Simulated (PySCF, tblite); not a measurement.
**C₅H₁₁BO: geometry, infrared bands and NMR shifts**

Wanted: the infrared bands and NMR shifts of C₅H₁₁BO (`COB1CCCC1`), by calculation.

Programs: tblite 0.8.0 and PySCF 2.14.0, with density-fitted response routines of our own. Each step states its level of theory. These are calculated values for one molecule in the gas phase, unless marked as measured. Atoms are numbered from 0 throughout.

### 1 The starting structure

18 atoms, charge 0, multiplicity 1; geometry from: force field or distance geometry start.

Bonds of the start (Å): C0–O1 1.42, O1–B2 1.46, B2–C3 1.56, C3–C4 1.52, C4–C5 1.54, C5–C6 1.53, C6–B2 1.58, C0–H7 1.11, C0–H8 1.11, C0–H9 1.12, C3–H10 1.11, C3–H11 1.12, C4–H12 1.12, C4–H13 1.12, C5–H14 1.12, C5–H15 1.10, C6–H16 1.11, C6–H17 1.11.

### 2 Optimising the geometry with GFN2-xTB

Job settings and geometry (Å):

```
{"job": {"kind": "relax", "xc": "GFN2-xTB", "basis": "xTB"}, "charge": 0, "multiplicity": 1}
C      2.728800    -0.346600    -0.147300
O      1.904800     0.511400     0.619000
B      0.510300     0.250100     0.286100
C     -0.442500    -0.705900     1.071600
C     -1.756300    -0.622100     0.314000
C     -1.763600     0.706100    -0.472600
C     -0.308700     1.089700    -0.775200
H      3.786800    -0.146100     0.120300
H      2.614300    -0.140000    -1.235100
H      2.514000    -1.418900     0.078300
H     -0.566100    -0.344700     2.118500
H     -0.049400    -1.754100     1.079700
H     -2.631300    -0.679200     1.004500
H     -1.812700    -1.465100    -0.419000
H     -2.224900     1.504900     0.165200
H     -2.351200     0.617100    -1.395400
H     -0.142700     2.179000    -0.627100
H     -0.018500     0.770900    -1.797100
```

The run is started by

```bash
> OMP_NUM_THREADS=1 python probes_run.py task.json out
```

The driver reads the jobs from task.json and runs them one after another.

Output:

```text
step      E/eV     max force
  0    -588.05577    2.271
  1    -588.22968    0.988
  2    -588.29187    0.645
  3    -588.31518    0.456
  4    -588.32990    0.270
  5    -588.33700    0.240
  6    -588.34937    0.272
  7    -588.35853    0.234
  8    -588.36830    0.286
  9    -588.37602    0.251
 10    -588.38339    0.205
 11    -588.39124    0.237
 12    -588.40164    0.295
 13    -588.41224    0.245
 14    -588.41944    0.172
 15    -588.42506    0.206
 16    -588.43178    0.217
 17    -588.43947    0.299
 18    -588.44896    0.312
 19    -588.46196    0.294
 20    -588.48201    0.447
 21    -588.51038    0.509
 22    -588.54673    0.691
 23    -588.58148    0.705
 24    -588.59676    1.158
 25    -588.64861    0.473
 26    -588.68599    0.462
 27    -588.72620    0.626
 28    -588.75771    0.569
 29    -588.79332    0.510
 30    -588.82803    0.503
 31    -588.86180    0.448
 32    -588.84393    1.050
 33    -588.90237    0.375
 34    -588.91873    0.383
 35    -588.95937    0.338
 36    -588.96780    0.211
 37    -588.97412    0.227
 38    -588.98449    0.244
 39    -588.99094    0.224
 40    -588.99958    0.189
 41    -589.00624    0.165
 42    -589.01239    0.169
 43    -589.01768    0.169
 44    -589.02393    0.199
 45    -589.03022    0.253
 46    -589.03612    0.222
 47    -589.04192    0.185
 48    -589.04775    0.166
 49    -589.05274    0.156
 50    -589.05598    0.109
 51    -589.05803    0.120
 52    -589.05990    0.108
 53    -589.06163    0.079
 54    -589.06276    0.056
 55    -589.06335    0.046
 56    -589.06377    0.048
 57    -589.06419    0.048
 58    -589.06457    0.045
 59    -589.06492    0.048
 60    -589.06534    0.048
 61    -589.06592    0.063
 62    -589.06668    0.067
 63    -589.06757    0.071
 64    -589.06864    0.088
 65    -589.07013    0.100
 66    -589.07234    0.146
 67    -589.07494    0.145
 68    -589.07692    0.109
 69    -589.07817    0.090
 70    -589.07923    0.084
 71    -589.08055    0.111
 72    -589.08211    0.102
 73    -589.08370    0.094
 74    -589.08511    0.081
 75    -589.08646    0.082
 76    -589.08749    0.071
 77    -589.08813    0.054
 78    -589.08843    0.036
 79    -589.08869    0.038
 80    -589.08898    0.035
 81    -589.08932    0.041
 82    -589.08957    0.036
 83    -589.08973    0.034
 84    -589.08987    0.028
 85    -589.09002    0.026
 86    -589.09019    0.026
 87    -589.09035    0.036
 88    -589.09050    0.036
 89    -589.09062    0.023
 90    -589.09073    0.025
 91    -589.09086    0.028
 92    -589.09104    0.038
 93    -589.09126    0.043
 94    -589.09149    0.033
 95    -589.09165    0.028
 96    -589.09175    0.026
 97    -589.09183    0.019
 98    -589.09190    0.016
 99    -589.09196    0.010
100    -589.09199    0.009
```

Relaxation path: (not every step is listed)

| step | energy from step 0 (eV) | largest force (eV/Å) |
| --- | --- | --- |
| 0 | 0.0000 | 2.2707 |
| 1 | -0.1739 | 0.9881 |
| 2 | -0.2361 | 0.6448 |
| 3 | -0.2594 | 0.4562 |
| 4 | -0.2741 | 0.2696 |
| 5 | -0.2812 | 0.2398 |
| 6 | -0.2936 | 0.2725 |
| 7 | -0.3028 | 0.2339 |
| 8 | -0.3125 | 0.2857 |
| 16 | -0.3760 | 0.2165 |
| 24 | -0.5410 | 1.1577 |
| 32 | -0.7882 | 1.0495 |
| 40 | -0.9438 | 0.1894 |
| 48 | -0.9920 | 0.1664 |
| 56 | -1.0080 | 0.0482 |
| 64 | -1.0129 | 0.0884 |
| 72 | -1.0263 | 0.1020 |
| 80 | -1.0332 | 0.0347 |
| 88 | -1.0347 | 0.0356 |
| 95 | -1.0359 | 0.0278 |
| 96 | -1.0360 | 0.0260 |
| 97 | -1.0361 | 0.0193 |
| 98 | -1.0361 | 0.0161 |
| 99 | -1.0362 | 0.0104 |
| 100 | -1.0362 | 0.0094 |

Close pairs (by a distance rule), those that changed most:

| bond | before (Å) | after (Å) | change (Å) |
| --- | --- | --- | --- |
| O1–B2 | 1.457 | 1.328 | -0.130 |
| B2–C3 | 1.562 | 1.603 | +0.042 |
| C5–H14 | 1.121 | 1.092 | -0.029 |
| C3–H11 | 1.120 | 1.091 | -0.029 |
| C4–H13 | 1.119 | 1.092 | -0.027 |
| C4–H12 | 1.116 | 1.091 | -0.025 |
| C0–H9 | 1.117 | 1.092 | -0.025 |
| C6–H16 | 1.112 | 1.089 | -0.023 |

The end geometry stands in the next job.

### 3 Vibrational analysis with GFN2-xTB

Job settings and geometry (Å):

```
{"job": {"kind": "ir", "xc": "GFN2-xTB", "basis": "xTB"}, "charge": 0, "multiplicity": 1}
C      2.841556    -0.412737     0.154438
O      1.835611     0.369823    -0.440563
B      0.530346     0.225997    -0.245246
C     -0.267956    -0.806041     0.686301
C     -1.730466    -0.616197     0.255795
C     -1.846422     0.848791    -0.171032
C     -0.559512     1.149919    -0.953610
H      3.459919     0.232552     0.782544
H      3.464083    -0.837831    -0.635831
H      2.425925    -1.217516     0.764132
H     -0.159107    -0.523001     1.736907
H      0.030927    -1.852661     0.612976
H     -2.439042    -0.868715     1.045558
H     -1.939025    -1.258659    -0.601999
H     -1.884671     1.480762     0.718661
H     -2.748084     1.032135    -0.755948
H     -0.335938     2.215161    -0.970373
H     -0.686904     0.844535    -1.994365
```

Output:

```text
mode    cm-1     km/mol
  1      36.9      0.14
  2      85.5      0.07
  3     181.7      3.52
  4     189.8      4.32
  5     234.7      0.28
  6     356.6      2.56
  7     395.1      2.15
  8     496.4      7.31
  9     556.7     11.92
 10     656.8      1.47
 11     757.3      0.25
 12     828.6     45.93
 13     891.3     25.59
 14     936.5      1.82
 15     955.4      0.05
 16    1011.9     17.04
 17    1019.8     41.11
 18    1059.5     14.82
 19    1085.6     86.53
 20    1099.6      1.47
 21    1129.3      0.45
 22    1135.8      6.73
 23    1147.3     20.67
 24    1207.0      0.26
 25    1211.2      0.54
 26    1263.7      3.64
 27    1268.1      5.76
 28    1317.6      4.28
 29    1327.6     17.83
 30    1362.7    288.55
 31    1421.2    125.53
 32    1468.6      4.61
 33    1471.8      4.57
 34    1473.5     10.79
 35    1476.3      5.48
 36    1495.1      0.50
 37    1505.2      0.01
 38    2951.0     16.02
 39    2962.1      4.55
 40    2966.1     23.40
 41    2969.2      0.96
 42    2970.2     23.61
 43    2979.3     38.98
 44    2981.3     87.05
 45    2982.3    114.76
 46    2988.0     87.39
 47    2993.0     78.24
 48    3014.4     55.15
```

The strongest bands and the atoms that carry them (share of the mass-weighted mode):

| cm⁻¹ | km/mol | atoms |
| --- | --- | --- |
| 1086 | 86.5 | B2 50 % |
| 1363 | 288.6 | B2 37 %, O1 16 %, H9 12 % |
| 1421 | 125.5 | H9 20 %, H8 20 %, H7 20 %, B2 19 % |
| 2981 | 87.0 | H13 25 %, H11 24 %, H14 21 % |
| 2982 | 114.8 | H12 40 %, H11 14 %, H17 14 %, H15 12 % |
| 2988 | 87.4 | H11 35 %, H15 33 % |
| 2993 | 78.2 | H15 36 %, H12 27 %, H13 16 % |
| 3014 | 55.1 | H16 87 % |

### 4 Shielding tensors: PBE0/pcSseg-1

Same as in step 3 but for these lines:

```diff
@@ -1,2 +1,2 @@
-{"job": {"kind": "ir", "xc": "GFN2-xTB", "basis": "xTB"}, "charge": 0, "multiplicity": 1}
+{"job": {"kind": "nmr", "xc": "PBE0", "basis": "pcSseg-1"}, "charge": 0, "multiplicity": 1}
 C      2.841556    -0.412737     0.154438
```

Level: GIAO PBE0/pcSseg-1 NMR shielding, non-relativistic, gas phase.

Output:

```text
coarse grid: 14424 points
cycle   1  E = -296.7423334939  dE =  8.024e-01  |g| = 6.450e-01  |ddm| = 3.584e+00
cycle   2  E = -296.6743580444  dE =  6.798e-02  |g| = 8.903e-01  |ddm| = 1.240e+00
cycle   3  E = -296.8314472583  dE = -1.571e-01  |g| = 1.026e-01  |ddm| = 7.592e-01
cycle   4  E = -296.8331618194  dE = -1.715e-03  |g| = 4.132e-02  |ddm| = 9.158e-02
cycle   5  E = -296.8335374986  dE = -3.757e-04  |g| = 6.270e-03  |ddm| = 3.592e-02
cycle   6  E = -296.8335453624  dE = -7.864e-06  |g| = 1.974e-03  |ddm| = 6.688e-03
final grid: 137552 points
cycle   7  E = -296.8846578809  dE = -3.817e-05  |g| = 1.219e-02  |ddm| = 2.834e-02
cycle   8  E = -296.8846214543  dE =  3.643e-05  |g| = 1.840e-02  |ddm| = 2.080e-02
cycle   9  E = -296.8846895069  dE = -6.805e-05  |g| = 1.566e-03  |ddm| = 1.257e-02
cycle  10  E = -296.8846900254  dE = -5.185e-07  |g| = 2.224e-04  |ddm| = 1.351e-03
cycle  11  E = -296.8846900343  dE = -8.964e-09  |g| = 6.250e-05  |ddm| = 2.133e-04
cycle  12  E = -296.8846900352  dE = -8.342e-10  |g| = 2.289e-05  |ddm| = 6.429e-05
converged SCF energy = -296.8846900352

GIAO shielding tensors (ppm)
atom      isotropic    diamagn.    paramagn.     s11        s22        s33       span
  0 C      126.795     243.494    -116.699     96.886    101.587    181.911     85.025
  1 O      172.990     391.717    -218.727    -26.959    184.379    361.551    388.510
  2 B       42.530     191.912    -149.382      9.816     42.241     75.533     65.717
  3 C      169.900     254.936     -85.036    159.614    170.469    179.618     20.003
  4 C      156.561     247.796     -91.235    136.712    162.121    170.850     34.137
  5 C      157.134     248.741     -91.608    138.538    161.871    170.993     32.455
  6 C      164.963     253.632     -88.669    152.170    168.580    174.140     21.970
  7 H       27.538      27.501       0.037     23.886     25.357     33.370      9.484
  8 H       27.521      27.311       0.210     23.880     25.320     33.363      9.483
  9 H       27.707      29.524      -1.817     23.774     27.710     31.637      7.863
 10 H       31.216      32.458      -1.241     26.132     29.821     37.696     11.564
 11 H       30.686      32.408      -1.722     25.547     29.830     36.680     11.133
 12 H       29.702      30.186      -0.484     24.871     27.769     36.466     11.594
 13 H       30.357      31.368      -1.011     25.598     28.827     36.645     11.046
 14 H       30.432      31.359      -0.927     25.877     28.764     36.656     10.780
 15 H       29.797      29.963      -0.166     25.081     27.627     36.683     11.601
 16 H       30.768      31.549      -0.781     26.229     29.116     36.958     10.729
 17 H       31.061      31.703      -0.643     26.579     29.187     37.415     10.836
```

It took 24 s on 1 thread of Intel Xeon Platinum 8375C at 2.90GHz, shared host; peak memory 0.79 GiB.

The references, computed at this level on geometries of the same kind, shield at (ppm): ¹H TMS 31.72, ¹³C TMS 186.9, ¹⁷O H2O 336.1, ¹¹B BF3·OEt2 100.1. Their shielding less the atom's gives the shift. The references are single molecules in the gas phase, so shifts against H2O, NH3, PH3, H3PO4 or CFCl3 are not on the usual liquid scales and can be off by tens of ppm. Atoms listed in one row are averaged.

| atoms | environment | σ (ppm) | δ (ppm) | δ scaled to CDCl3 |
| --- | --- | --- | --- | --- |
| C0 | methyl carbon bonded to O | 126.8 | 60.1 | 56.8 |
| C4, C5 | sp3 CH2 in a ring | 156.8 | 30.1 | 27.4 |
| C3, C6 | sp3 CH2 bonded to B | 167.4 | 19.5 | 17.1 |
| H7, H8, H9 | hydrogen on a methyl carbon bonded to O | 27.59 | 4.13 | 4.00 |
| H12, H13, H14, H15 | hydrogen on an sp3 CH2 in a ring | 30.07 | 1.64 | 1.66 |
| H10, H11, H16, H17 | hydrogen on an sp3 CH2 bonded to B | 30.93 | 0.78 | 0.84 |
| O1 | oxygen bonded to C, B | 173.0 | 163.1 | – |
| B2 | boron bonded to 2 C, O, in a 5-membered ring | 42.5 | 57.5 | – |

The scaled column applies a straight-line fit of computed shieldings to shifts measured in CDCl3 (root-mean-square error 0.16 ppm for H, 1.9 ppm for C).

The run also stored atomic charges by several schemes (e):

| atoms | Mulliken | IAO | Hirshfeld | ESP fit |
| --- | --- | --- | --- | --- |
| C0 | -0.02 | -0.20 | -0.02 | -0.04 |
| O1 | -0.46 | -0.35 | -0.16 | -0.47 |
| B2 | 0.60 | 0.39 | 0.22 | 0.60 |
| C3, C6 | -0.49 | -0.43 | -0.15 | -0.28 |
| C4, C5 | -0.22 | -0.25 | -0.07 | -0.01 |

Mayer bond orders: C0–O1 0.88, O1–B2 1.29, B2–C3 0.95, C3–C4 1.04, C4–C5 1.03, C5–C6 1.04, C6–B2 0.96.

Ring of atoms B2, C3, C4, C5, C6: NICS(0) -0.9, NICS(1) -3.0, NICS(1)zz -2.2 ppm (means of both faces).

### 5 Summary of results

| quantity | value |
| --- | --- |
| strongest single infrared mode (GFN2-xTB) | 1363 cm⁻¹, 289 km/mol |
| zero-point energy (GFN2-xTB) | 97.6 kcal/mol |
| ¹³C shifts against TMS (PBE0/pcSseg-1, means over atoms taken as alike) | 60.1, 30.1, 19.5 ppm |
| ¹H shifts against TMS (PBE0/pcSseg-1, means over atoms taken as alike) | 4.13, 1.64, 0.78 ppm |
| ¹⁷O shifts against H2O (PBE0/pcSseg-1) | 163.1 ppm |
| ¹¹B shifts against BF3·OEt2 (PBE0/pcSseg-1) | 57.5 ppm |

What this shows: Relaxing lowered the energy by 1.036 eV in 100 steps; the close pair that moved most is O1–B2, from 1.457 to 1.328 Å. No mode is imaginary among the 48: a minimum at this level. The strongest single mode, at 1363 cm⁻¹, is spread over several atoms, B2, O1, H9 among them. GFN2-xTB is a fitted tight-binding method: band positions and strengths are rough. Its intensities can rank the bands wrongly. H7, H8, H9 (mean) (hydrogen on a methyl carbon bonded to O) lies farthest downfield among hydrogen, at 4.13 ppm; its carbon carries O, which withdraws density. At PBE0/pcSseg-1: Shielding is most anisotropic at O1 (span 389 ppm, paramagnetic term -219 ppm).
